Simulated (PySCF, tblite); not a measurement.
**C2H9B3P2: geometry, infrared bands and NMR shifts**

Wanted: the infrared bands and NMR shifts of C2H9B3P2 (`CB1CBPBP1`), by calculation.

The runs use tblite 0.8.0 and PySCF 2.14.0, with density-fitted response routines of our own; the level of theory stands in each step. All values are computed, except where a source is named. Atoms are numbered from 0 throughout.

**1. The starting structure**

16 atoms, charge 0, multiplicity 1; geometry from: force field or distance geometry start.

Bonds of the start (Å): C0–B1 1.59, B1–C2 1.59, C2–B3 1.57, B3–P4 1.94, P4–B5 1.95, B5–P6 1.94, P6–B1 1.94, C0–H7 1.13, C0–H8 1.10, C0–H9 1.10, C2–H10 1.11, C2–H11 1.12, B3–H12 1.17, P4–H13 1.44, B5–H14 1.19, P6–H15 1.44.

**2. Optimising the geometry with GFN2-xTB**

The job: settings as JSON, then the geometry in Å.

```
{"job": {"kind": "relax", "xc": "GFN2-xTB", "basis": "xTB"}, "charge": 0, "multiplicity": 1}
C     -2.395300    -0.569700     0.486200
B     -0.894300    -0.158000     0.163700
C      0.151200    -1.349100     0.265600
B      1.616200    -0.950700    -0.124200
P      2.451300     0.383100     1.017600
B      1.440800     1.993400     0.580800
P     -0.470600     1.681500     0.604500
H     -2.560400    -0.262500     1.557500
H     -3.088900    -0.028400    -0.178600
H     -2.527600    -1.664200     0.467100
H      0.059700    -1.774100     1.284300
H     -0.177800    -2.143600    -0.458800
H      1.870900    -0.858200    -1.264700
H      3.863200     0.530100     0.754800
H      1.818200     2.559100    -0.400600
H     -1.164200     2.620100    -0.231400
```

Started as:

```sh
$ OMP_NUM_THREADS=1 python probes_run.py task.json out
```

This one command runs all jobs of the session in turn.

Output:

```text
step      E/eV     max force
  0    -476.37550    2.968
  1    -476.69915    2.583
  2    -477.43770    1.919
  3    -477.58794    1.233
  4    -477.71654    0.643
  5    -477.75306    0.576
  6    -477.79397    0.582
  7    -477.82244    0.407
  8    -477.84302    0.328
  9    -477.86238    0.403
 10    -477.88259    0.525
 11    -477.90389    0.516
 12    -477.92403    0.341
 13    -477.93901    0.268
 14    -477.95014    0.272
 15    -477.96113    0.346
 16    -477.97199    0.299
 17    -477.98159    0.282
 18    -477.99088    0.262
 19    -478.00235    0.315
 20    -478.01825    0.470
 21    -478.03939    0.538
 22    -478.06277    0.462
 23    -478.08281    0.403
 24    -478.09868    0.411
 25    -478.11243    0.410
 26    -478.12412    0.319
 27    -478.13480    0.307
 28    -478.14328    0.329
 29    -478.15456    0.354
 30    -478.16545    0.271
 31    -478.17518    0.185
 32    -478.18040    0.230
 33    -478.18704    0.246
 34    -478.19437    0.183
 35    -478.20060    0.164
 36    -478.20652    0.159
 37    -478.21257    0.193
 38    -478.21794    0.162
 39    -478.22216    0.168
 40    -478.22544    0.126
 41    -478.22783    0.151
 42    -478.22995    0.109
 43    -478.23216    0.099
 44    -478.23404    0.107
 45    -478.23678    0.157
 46    -478.23982    0.188
 47    -478.24225    0.142
 48    -478.24355    0.095
 49    -478.24441    0.093
 50    -478.24525    0.082
 51    -478.24607    0.077
 52    -478.24693    0.080
 53    -478.24808    0.102
 54    -478.24993    0.123
 55    -478.25251    0.159
 56    -478.25502    0.128
 57    -478.25667    0.073
 58    -478.25758    0.061
 59    -478.25840    0.071
 60    -478.25959    0.103
 61    -478.26113    0.121
 62    -478.26302    0.108
 63    -478.26518    0.118
 64    -478.26754    0.109
 65    -478.26967    0.102
 66    -478.27135    0.097
 67    -478.27279    0.109
 68    -478.27422    0.093
 69    -478.27566    0.084
 70    -478.27710    0.101
 71    -478.27865    0.097
 72    -478.27980    0.144
 73    -478.28156    0.117
 74    -478.28280    0.068
 75    -478.28401    0.061
 76    -478.28469    0.074
 77    -478.28567    0.084
 78    -478.28648    0.077
 79    -478.28734    0.083
 80    -478.28810    0.060
 81    -478.28859    0.044
 82    -478.28885    0.041
 83    -478.28906    0.036
 84    -478.28937    0.052
 85    -478.28990    0.067
 86    -478.29070    0.079
 87    -478.29160    0.096
 88    -478.29240    0.079
 89    -478.29312    0.064
 90    -478.29382    0.061
 91    -478.29440    0.042
 92    -478.29481    0.043
 93    -478.29511    0.037
 94    -478.29536    0.042
 95    -478.29562    0.041
 96    -478.29589    0.042
 97    -478.29612    0.035
 98    -478.29630    0.039
 99    -478.29646    0.034
100    -478.29657    0.020
101    -478.29665    0.019
102    -478.29673    0.025
103    -478.29684    0.024
104    -478.29698    0.030
105    -478.29711    0.024
106    -478.29720    0.018
107    -478.29725    0.018
108    -478.29730    0.017
109    -478.29735    0.017
110    -478.29741    0.017
111    -478.29745    0.015
112    -478.29748    0.008
```

Step by step: (not every step is listed)

```csv
step,energy from step 0 (eV),largest force (eV/Å)
0,0.0000,2.9679
1,-0.3236,2.5834
2,-1.0622,1.9194
3,-1.2124,1.2334
4,-1.3410,0.6432
5,-1.3776,0.5761
6,-1.4185,0.5819
7,-1.4469,0.4070
8,-1.4675,0.3283
17,-1.6061,0.2822
26,-1.7486,0.3186
35,-1.8251,0.1636
44,-1.8585,0.1067
53,-1.8726,0.1018
62,-1.8875,0.1081
71,-1.9032,0.0968
80,-1.9126,0.0603
89,-1.9176,0.0635
98,-1.9208,0.0394
107,-1.9218,0.0178
108,-1.9218,0.0168
109,-1.9219,0.0170
110,-1.9219,0.0175
111,-1.9220,0.0149
112,-1.9220,0.0081
```

Distances of close pairs at the start and the end, largest changes first:

```csv
bond,before (Å),after (Å),change (Å)
P4–B5,1.951,1.846,-0.105
B3–P4,1.944,1.841,-0.103
B5–P6,1.937,1.847,-0.090
B1–P6,1.938,1.862,-0.076
P4–H13,1.444,1.381,-0.063
P6–H15,1.436,1.383,-0.053
C0–H7,1.127,1.091,-0.036
C2–H11,1.124,1.091,-0.033
```

The final coordinates are the input of the step that follows.

**3. Vibrational analysis with GFN2-xTB**

The job: settings as JSON, then the geometry in Å.

```
{"job": {"kind": "ir", "xc": "GFN2-xTB", "basis": "xTB"}, "charge": 0, "multiplicity": 1}
C     -2.314717    -0.418044     0.063954
B     -0.851798    -0.174822     0.603081
C      0.228644    -1.334107     0.679390
B      1.581179    -1.044082    -0.091567
P      2.513960     0.473272     0.374039
B      1.269930     1.836366     0.423911
P     -0.334413     1.485799     1.269006
H     -3.007066    -0.472385     0.905260
H     -2.671604     0.398227    -0.563363
H     -2.424441    -1.342791    -0.498737
H      0.504545    -1.404500     1.738449
H     -0.194886    -2.298700     0.395695
H      2.005688    -1.779788    -0.899210
H      3.383323     0.772582    -0.656253
H      1.530987     2.907731     0.032454
H     -1.226929     2.404185     0.747448
```

Output:

```text
mode    cm-1     km/mol
  1     -55.6      1.05
  2      59.0      1.04
  3     122.9      1.78
  4     158.6      9.81
  5     234.9      2.63
  6     253.9      0.95
  7     265.5      1.10
  8     322.2      4.32
  9     386.5      3.28
 10     513.3     78.33
 11     550.2     29.81
 12     590.1      4.90
 13     613.9     26.85
 14     652.2     56.05
 15     664.1     17.00
 16     692.1     12.44
 17     753.9      3.70
 18     780.6      4.26
 19     803.2     20.77
 20     817.1     93.42
 21     825.6     13.45
 22     881.7     12.67
 23     925.8     10.04
 24     957.6     11.78
 25     964.8     77.77
 26    1035.1    209.68
 27    1085.7    279.44
 28    1104.4     80.53
 29    1205.2     41.36
 30    1388.6     25.16
 31    1453.1      1.36
 32    1480.8      2.79
 33    1491.6      1.53
 34    2330.6    173.23
 35    2343.9    163.69
 36    2617.4    134.06
 37    2632.0     88.70
 38    2912.7     18.50
 39    2983.0     46.59
 40    2991.4     19.98
 41    3010.5     27.80
 42    3028.7     30.36
```

Hardware: 1 thread of Intel Xeon 6975P-C, shared host.

Which atoms move in the most intense modes:

```csv
cm⁻¹,km/mol,atoms
817,93.4,"H7 29 %, B1 14 %, C0 12 %"
1035,209.7,"B1 21 %, C2 17 %, B5 12 %, H14 12 %"
1086,279.4,"B3 33 %, H12 22 %, B1 18 %, C2 11 %"
1104,80.5,B1 60 %
2331,173.2,H15 96 %
2344,163.7,H13 96 %
2617,134.1,H12 92 %
2632,88.7,H14 92 %
```

**4. Shielding tensors: PBE0/pcSseg-1**

The job, as its differences from that of step 3:

```diff
@@ -1,2 +1,2 @@
-{"job": {"kind": "ir", "xc": "GFN2-xTB", "basis": "xTB"}, "charge": 0, "multiplicity": 1}
+{"job": {"kind": "nmr", "xc": "PBE0", "basis": "pcSseg-1"}, "charge": 0, "multiplicity": 1}
 C     -2.314717    -0.418044     0.063954
```

Method: GIAO PBE0/pcSseg-1 NMR shielding, non-relativistic, gas phase.

Output:

```text
coarse grid: 14264 points
cycle   1  E = -838.3033786833  dE =  7.330e-01  |g| = 4.324e-01  |ddm| = 3.655e+00
cycle   2  E = -838.2898933635  dE =  1.349e-02  |g| = 4.858e-01  |ddm| = 9.492e-01
cycle   3  E = -838.3557453871  dE = -6.585e-02  |g| = 5.310e-02  |ddm| = 6.120e-01
cycle   4  E = -838.3565065884  dE = -7.612e-04  |g| = 2.588e-02  |ddm| = 1.176e-01
cycle   5  E = -838.3567064086  dE = -1.998e-04  |g| = 4.247e-03  |ddm| = 3.722e-02
cycle   6  E = -838.3567109530  dE = -4.544e-06  |g| = 2.264e-03  |ddm| = 8.897e-03
final grid: 128240 points
cycle   7  E = -838.3926208990  dE = -3.661e-05  |g| = 9.262e-03  |ddm| = 3.273e-02
cycle   8  E = -838.3926047783  dE =  1.612e-05  |g| = 1.172e-02  |ddm| = 2.210e-02
cycle   9  E = -838.3926453219  dE = -4.054e-05  |g| = 8.611e-04  |ddm| = 1.402e-02
cycle  10  E = -838.3926455434  dE = -2.215e-07  |g| = 2.007e-04  |ddm| = 1.464e-03
cycle  11  E = -838.3926455550  dE = -1.158e-08  |g| = 6.090e-05  |ddm| = 2.940e-04
cycle  12  E = -838.3926455560  dE = -9.948e-10  |g| = 2.515e-05  |ddm| = 1.189e-04
converged SCF energy = -838.3926455560

GIAO shielding tensors (ppm)
atom      isotropic    diamagn.    paramagn.     s11        s22        s33       span
  0 C      169.009     251.586     -82.577    153.520    166.500    187.006     33.486
  1 B        4.610     191.691    -187.081    -46.314    -31.961     92.103    138.417
  2 C      142.979     254.613    -111.634     94.315    149.556    185.066     90.751
  3 B       10.676     194.028    -183.353    -66.386     -8.519    106.932    173.318
  4 P      385.455     970.494    -585.039    198.133    468.070    490.162    292.029
  5 B       24.542     199.245    -174.703    -61.863      7.446    128.041    189.904
  6 P      399.119     970.875    -571.756    249.113    439.670    508.575    259.462
  7 H       30.497      28.811       1.686     26.881     28.828     35.783      8.902
  8 H       30.513      31.017      -0.504     26.397     29.989     35.153      8.756
  9 H       30.483      31.221      -0.738     26.583     29.311     35.555      8.973
 10 H       29.083      30.954      -1.870     24.999     28.552     33.699      8.700
 11 H       28.785      32.234      -3.449     26.122     28.499     31.734      5.611
 12 H       23.132      29.713      -6.581     17.297     25.233     26.865      9.567
 13 H       27.354      30.990      -3.636     23.353     24.957     33.753     10.400
 14 H       23.160      29.615      -6.455     17.574     25.280     26.624      9.050
 15 H       27.788      32.238      -4.450     23.402     26.504     33.459     10.057
```

Run time: 19 s. Hardware: 1 thread of Intel Xeon 6975P-C, shared host; peak memory 0.81 GiB.

Shifts follow as δ = σ(reference) − σ, with reference shieldings (ppm) from runs at the same level and on the same kind of geometry: 1H TMS 31.72, 13C TMS 186.9, 31P H3PO4 318.4, 11B BF3·OEt2 100.1. The references are single molecules in the gas phase. Atoms listed in one row are averaged.

```csv
atoms,environment,σ (ppm),δ (ppm),δ scaled to CDCl3
C2,sp3 CH2 bonded to 2 B,143.0,43.9,41.0
C0,methyl carbon bonded to B,169.0,17.9,15.6
H12,"hydrogen on a boron bonded to C, P, in a 6-membered ring",23.13,8.59,–
H14,"hydrogen on a boron bonded to 2 P, in a 6-membered ring",23.16,8.56,–
H13,"hydrogen on a phosphorus bonded to 2 B, in a 6-membered ring",27.35,4.36,–
H15,"hydrogen on a phosphorus bonded to 2 B, in a 6-membered ring",27.79,3.93,–
"H10, H11",hydrogen on an sp3 CH2 bonded to 2 B,28.93,2.78,2.73
"H7, H8, H9",hydrogen on a methyl carbon bonded to B,30.50,1.22,1.25
B1,"boron bonded to 2 C, P, in a 6-membered ring",4.6,95.5,–
B3,"boron bonded to C, P, H, in a 6-membered ring",10.7,89.4,–
B5,"boron bonded to 2 P, H, in a 6-membered ring",24.5,75.5,–
P4,"phosphorus bonded to 2 B, H, in a 6-membered ring",385.5,-67.1,–
P6,"phosphorus bonded to 2 B, H, in a 6-membered ring",399.1,-80.7,–
```

The scaled column applies a straight-line fit of computed shieldings to shifts measured in CDCl3 (root-mean-square error 0.16 ppm for H, 1.9 ppm for C).

The run also stored atomic charges by several schemes (e):

```csv
atoms,Mulliken,IAO,Hirshfeld,ESP fit
C0,-0.49,-0.57,-0.19,-0.54
B1,0.26,0.12,0.15,0.42
C2,-0.60,-0.53,-0.21,-0.39
B3,0.11,-0.06,0.10,0.22
P4,-0.10,0.25,0.02,-0.25
B5,-0.13,-0.33,0.01,0.10
P6,-0.09,0.22,0.01,-0.33
```

Mayer bond orders: C0–B1 1.08, B1–C2 0.99, C2–B3 1.00, B3–P4 1.16, P4–B5 1.15, B5–P6 1.16, P6–B1 1.09.

Ring of atoms B1, C2, B3, P4, B5, P6: NICS(0) 1.8, NICS(1) -1.1, NICS(1)zz 3.8 ppm.

The two faces differ (NICS(1)zz 8.5 and -0.8 ppm).

**5. What came out**

| quantity | value |
| --- | --- |
| strongest single infrared mode (GFN2-xTB) | 1086 cm⁻¹, 279 km/mol |
| zero-point energy (GFN2-xTB) | 69.9 kcal/mol |
| 13C shifts against TMS (PBE0/pcSseg-1) | 43.9, 17.9 ppm |
| 1H shifts against TMS (PBE0/pcSseg-1) | 8.59, 8.56, 4.36, 3.93, 2.78, 1.22 ppm |
| 11B shifts against BF3·OEt2 (PBE0/pcSseg-1) | 95.5, 89.4, 75.5 ppm |
| 31P shifts against H3PO4 (PBE0/pcSseg-1) | -67.1, -80.7 ppm |

The optimisation took 112 steps and gained 1.922 eV; among the bonded pairs, P4–B5 (with another pair as far) changed most, from 1.951 to 1.846 Å. The lowest mode is imaginary (56i cm⁻¹), so the xTB geometry is not a minimum. The strongest single mode, at 1086 cm⁻¹, is spread over several atoms, B3, H12, B1, C2 among them. GFN2-xTB is a fitted tight-binding method: band positions and strengths are rough. Its intensities can rank the bands wrongly. At PBE0/pcSseg-1: The largest span, 292 ppm, is at P4, where the paramagnetic term is -585 ppm.
